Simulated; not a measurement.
# TiIn4: from a guess to a relaxed structure, part 3 of 3

The task: take a trial cell of TiIn4 to zero force and stress.

DFT PBE, scalar-relativistic, plane waves, PAW.

**4. Spin check on a coarse mesh**

input.yaml reads:

```yaml
crystal:
  lattice:
    - [-3.2680409498, 3.2680409498, 3.2680409498]
    - [3.2680409498, -3.2680409498, 3.2680409498]
    - [3.2680409498, 3.2680409498, -3.2680409498]
  atoms:
    - { symbol: Ti, position: [0.0, 0.0, 0.0], spin: 1.0 }
    - { symbol: In, position: [0.5, 0.5, 0.5] }
    - { symbol: In, position: [0.5, 0.0, 0.0] }
    - { symbol: In, position: [0.0, 0.0, 0.5] }
    - { symbol: In, position: [0.0, 0.5, 0.0] }
basis:
  ecutwfc: 420
kpoints:
  mp_grid: { grid: [4, 4, 4] }
hamiltonian:
  xc: pbe
scf:
  occupations: { method: gaussian, width: 0.1 }
  lower_state_search: "off"
output:
  forces: true
  stress: true
  eigenvalues: true
  populations: true
magnetization:
  spin_polarized: true
```

Run with:

```console
dft run input.yaml --threads 1 --pin off --max-ram 2560MiB --backend cpu --events-out ev --progress --plain --runs-dir out
```

Output (excerpt; [...] marks lines left out):

```text
[...]
SCF converged after 22 iterations
Magnetization: -0.0000 μB (32.0000 up, 32.0000 down)
Absolute magnetization: 0.0000 μB (∫|ρ↑−ρ↓|, with the PAW one-centre terms)
Spin contamination: 0.0000 ħ² per cell (⟨S²⟩ above its minimum at these occupations)
[...]
        0.000000      -0.121614      -0.000000
        0.000000      -0.000000      -0.121614
  P = ⅓ Tr σ = -0.1216 GPa (-1.216 kbar)
--- Band table (eV; the first three rows and the last of 16) ---
[...]
--- Löwdin populations: 5 sites ---
  site symbol       q [e]    m [muB]
     0     Ti     11.3662     0.0000
     1     In     13.1344    -0.0000
     2     In     13.1344    -0.0000
     3     In     13.1344    -0.0000
     4     In     13.1344    -0.0000
  spilling = 0.001501 (of n_electrons = 64.000000)
```

It took 14 s on 1 thread of Arm Neoverse V1, shared host; peak memory 0.44 GiB.

Site by site:

```
atom  Löwdin electrons
 Ti1             11.37
 In2             13.13
 In3             13.13
 In4             13.13
 In5             13.13
```

The same cell is solved with trial moments on Ti. The largest site moment that stays is 0.00 μB and the cell's total 0.00 μB. The workflow keeps spin only above 0.25 μB on a site, so the next run goes without spin.

**5. Final relaxation**

The end of the coarse run is made exact in the group found at a tolerance of 0.06 Å and reduced to its primitive cell.

input.yaml reads:

```yaml
crystal:
  lattice:
    - [-3.2680409498, 3.2680409498, 3.2680409498]
    - [3.2680409498, -3.2680409498, 3.2680409498]
    - [3.2680409498, 3.2680409498, -3.2680409498]
  atoms:
    - { symbol: Ti, position: [0.0, 0.0, 0.0] }
    - { symbol: In, position: [0.5, 0.5, 0.5] }
    - { symbol: In, position: [0.5, 0.0, 0.0] }
    - { symbol: In, position: [0.0, 0.0, 0.5] }
    - { symbol: In, position: [0.0, 0.5, 0.0] }
basis:
  ecutwfc: 420
kpoints:
  mp_grid: { grid: [8, 8, 8] }
hamiltonian:
  xc: pbe
scf:
  occupations: { method: gaussian, width: 0.1 }
output:
  forces: true
  stress: true
  eigenvalues: true
relax:
  adjacent_minimum: "off"
  f_tol: 0.01
  max_steps: 80
  cell: { stress_tol: 0.05 }
```

Run with:

```console
dft run input.yaml --threads 1 --pin off --max-ram 2560MiB --backend cpu --events-out ev --progress --plain --runs-dir out
```

Output (excerpt; [...] marks lines left out):

```text
Warning: RAYON_NUM_THREADS=1 ignored (pool sized by the plan → 1); use --threads N
[...]
[... 4 set-up lines as earlier in the session ...]
[...]
Crystal: 5 atoms, lattice volume = 139.612 Å³
[...]
  cell:  # Å, volume = 139.6119 Å³
    - [-3.2680409498, 3.2680409498, 3.2680409498]
    - [3.2680409498, -3.2680409498, 3.2680409498]
    - [3.2680409498, 3.2680409498, -3.2680409498]
  atoms:
    - { symbol: Ti, position: [0.0, 0.0, 0.0] }
    - { symbol: In, position: [0.49999999999999994, 0.49999999999999994, 0.49999999999999994] }
    - { symbol: In, position: [0.49999999999999994, 0.0, 0.0] }
    - { symbol: In, position: [0.0, 0.0, 0.49999999999999994] }
    - { symbol: In, position: [0.0, 0.49999999999999994, 0.0] }
```

Wall time 21 s (1 thread of Arm Neoverse V1, shared host); peak memory 0.46 GiB.

Step by step:

```
step  E - E(step 1) (eV/cell)  largest force component (eV/Å)  pressure (GPa)  volume (Å³)
   1                   0.0000                          0.0000           -0.02       139.61
   2                   0.0000                          0.0000           -0.02       139.61
```

Step 1 is the start. Step 2 repeats the geometry before it on a plane-wave basis chosen anew for that cell, so its energy need not be comparable with the rows above.

Lengths and angles in the start's conventional setting:

|  | before | after | change |
| --- | --- | --- | --- |
| a (Å) | 6.536 | 6.536 | 0.0 % |
| b (Å) | 6.536 | 6.536 | 0.0 % |
| c (Å) | 6.536 | 6.536 | 0.0 % |
| volume (Å³/atom) | 27.92 | 27.92 | 0.0 % |
| shortest distance (Å) | 2.830 | 2.830 | 0.0 % |
| space group (0.01 Å) | Im-3m | Im-3m | same |

Forces and stress were held to the start's 48 operations: a distortion of lower symmetry was not tested.

**6. What came out**

This closing draws on all 3 parts. Changes of volume or cell count from the first structure of part 1.

| quantity | value |
| --- | --- |
| symmetry at the end (tolerance 0.05 Å) | space group Im-3m (No. 229) |
| conventional cell | a = 6.536 Å, b = 6.536 Å, c = 6.536 Å, α = 90.00°, β = 90.00°, γ = 90.00° |
| volume | 27.92 Å³/atom |
| energy over the elements | +0.04 eV/atom |
| gap on the mesh | none (metal) |

**Reading.** The symmetry goes from space group I-43m (No. 217) to space group Im-3m (No. 229), and the volume per atom shrinks by 6.7 % from the first guess. The formation energy of this structure is too near zero to say whether it is bound against the elements. No finished test with a distortion of lower symmetry is shown, so the end may be a saddle point. Other magnetic orders were not searched.
